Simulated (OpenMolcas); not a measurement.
**O: a chain of runs**

We compute a series of 9 runs (ROHF/6-31G*, CASSCF(6,4)/6-31G*, CASPT2(6,4)/6-31G*, CASPT2[IPEA 0](6,4)/6-31G*, SC-NEVPT2(6,4)/6-31G*, PC-NEVPT2(6,4)/6-31G*, MC-PDFT[tPBE](6,4)/6-31G*, MC-PDFT[ftPBE](6,4)/6-31G*, and more) of O. 

Program for the calculation: OpenMolcas 26.06.

70 further runs of the same task are left out: 70 set aside as unsound or not needed.

### Step 1. A single-point energy at ROHF/6-31G(d) (spherical functions) (run 1)

Contents of step1.input:

```
>>> EXPORT MOLCAS_PRINT=2
&GATEWAY
BASLIB = $CurrDir
BASISSET
O.6-31Gs....
O1 0.000000 0.000000 0.000000 angstrom
End of Basis
&SEWARD
&SCF
UHF
SPIN = 3
PRORBITALS = 1 1
&RASSCF
FILEORB = $Project.UnaOrb
SPIN = 3
NACTEL = 2 0 0
INACTIVE = 3
RAS2 = 2
OUTORBITALS = Canonical
ORBLISTING = Nothing
```

The basis set 6-31G* is read from a file made from the Basis Set Exchange's data (not shown).

On the command line:

```bash
$ export MOLCAS_MEM=1860
$ pymolcas step1.input > step1.log
```

Standard output:

```text
--- Start Module: gateway ---
[...]
--- Stop Module: gateway /rc=_RC_ALL_IS_WELL_ ---
[...]
      Basis functions           14
[...]
--- Start Module: scf ---
[...]
       Convergence after  20 Iterations
[...]
::    Total SCF energy                                -74.7831809179
[...]
      Total spin, S                                     1.0018430984
[...]
--- Stop Module: scf /rc=_RC_ALL_IS_WELL_ ---
[...]
--- Start Module: rasscf ---
[...]
      Number of active orbitals                  2
[...]
      Spin quantum number                      1.0
[...]
      Active orbitals                            2
[...]
      Number of CSFs                             1
[...]
      Number of root(s) required                 1
[...]
      Convergence after  7 iterations
[...]
      printout of CI-coefficients larger than  0.05 for root  1
      energy=     -74.778268
      conf/sym  11     Coeff  Weight
             1  uu   1.00000 1.00000
      Natural orbitals and occupation numbers for root  1
      sym 1:   1.000000   1.000000
      ************************************************************************************************************************
      *                                                    Final results                                                     *
[...]
::    RASSCF root number  1 Total energy:    -74.77826814
[...]
      Total electronic charge=    8.000000
      Total            charge=   -0.000000
[...]
      Dipole Moment (debye):
      Origin of the operator (angstrom)=    0.0000    0.0000    0.0000
                   X= -2.6521E-16               Y= -8.8364E-17               Z=  2.2569E-16           Total=  3.5928E-16
      Quadrupole Moment (debye*angstrom):
[...]
--- Stop Module: rasscf /rc=_RC_ALL_IS_WELL_ ---
[...]
```

Run time: 3.9 s. Hardware: 1 thread of AMD EPYC 7R43 (Zen 3), shared host; peak memory 0.37 GiB.

### Step 2. The O atom: the energy at CASSCF(6,4)/6-31G(d) (spherical functions) (run 2)

Contents of step2.inp:

```
&GATEWAY
 BasLib = $CurrDir
 BasisSet
 O.6-31Gs....
 O1 0.000000 0.000000 0.000000 angstrom
 End of Basis

&SEWARD

&RASSCF
 FileOrb = $CurrDir/step1.RasOrb
 Spin = 3
 Nactel = 6 0 0
 Inactive = 1
 Ras2 = 4
 OrbListing = Nothing
```

The basis set 6-31G* is read from a file made from the Basis Set Exchange's data (not shown).

Run the same way, it converges to -74.77827 Eh (log not shown).

### Step 3. The O atom: the energy at CASPT2(6,4)/6-31G(d) (spherical functions) (run 3)

Contents of step3.input:

```
&GATEWAY
BasLib=$CurrDir
BasisSet
O.6-31Gs....
O1 0.000000 0.000000 0.000000 angstrom
End of Basis
&SEWARD
&RASSCF
FileOrb=$CurrDir/step2.RasOrb
Spin=3
Nactel=6 0 0
Inactive=1
Ras2=4
OrbListing=Nothing
&CASPT2
IPEA=0.25
Imaginary=0.1
Frozen=1
```

The basis set 6-31G* is read from a file made from the Basis Set Exchange's data (not shown).

Run the same way, it converges to -74.88200 Eh (log not shown).

Runs 4 to 8 aren't shown in full; the table further down has their settings and results.

### Step 4. The O atom: the energy at MRCI(6,4)/6-31G(d) (spherical functions) (run 9)

Contents of step9.input:

```
&GATEWAY
BASLIB=$CurrDir
BASISSET
O.6-31Gs....
O1 0.000000 0.000000 0.000000 angstrom
End of Basis
&SEWARD
&RASSCF
FILEORB=$CurrDir/step2.RasOrb
SPIN=3
NACTEL=6 0 0
INACTIVE=1
RAS2=4
ORBLISTING=Nothing
&MOTRA
LUMORB
FROZEN=1
&GUGA
ELECTRONS=6
SPIN=3
INACTIVE=0
ACTIVE=4
CIALL=1
&MRCI
SDCI
```

The basis set 6-31G* is read from a file made from the Basis Set Exchange's data (not shown).

Run the same way, it converges to -74.89213 Eh (log not shown).

### Step 5. The series

| run | level | active rule | inactive | energy (Eh) | dipole moment (D) of the reference | wall time |
| --- | --- | --- | --- | --- | --- | --- |
| 1 | ROHF/6-31G* (spherical functions) | – | – | -74.778268 | 0.00 | 3.9 s |
| 2 | CASSCF(6,4)/6-31G* (spherical functions) | full valence | 1 | -74.778268 | 0.00 | 2.8 s |
| 3 | CASPT2(6,4)/6-31G* (spherical functions) | full valence | 1 | -74.882003 | 0.00 | 2.7 s |
| 4 | CASPT2[IPEA 0](6,4)/6-31G* (spherical functions) | full valence | 1 | -74.886248 | 0.00 | 2.7 s |
| 5 | SC-NEVPT2(6,4)/6-31G* (spherical functions) | full valence | 1 | -74.869776 | 0.00 | 2.9 s |
| 6 | PC-NEVPT2(6,4)/6-31G* (spherical functions) | full valence | 1 | -74.869999 | 0.00 | 3.3 s |
| 7 | MC-PDFT[tPBE](6,4)/6-31G* (spherical functions) | full valence | 1 | -74.961727 | 0.00 | 3.3 s |
| 8 | MC-PDFT[ftPBE](6,4)/6-31G* (spherical functions) | full valence | 1 | -74.985694 | 0.00 | 3.3 s |
| 9 | MRCI(6,4)/6-31G* (spherical functions) | full valence | 1 | -74.892133 | 0.00 | 3 s |

### Step 6. Outcome

```
                                     quantity         value
                  O atom, run 9: total energy  -74.89213 Eh
O atom, run 9: dipole moment (CASSCF density)        0.00 D
```

Below the ROHF energy at the same shape and in the same basis (6-31G*): CASSCF(6,4) +0.0 mEh; CASPT2(6,4) -103.7 mEh; CASPT2[IPEA 0](6,4) -108.0 mEh; SC-NEVPT2(6,4) -91.5 mEh; PC-NEVPT2(6,4) -91.7 mEh; MRCI(6,4) -113.9 mEh. Active-space methods hold only the correlation inside their space unless a perturbation or CI step follows. All runs together took 28 s, the longest 3.9 s.
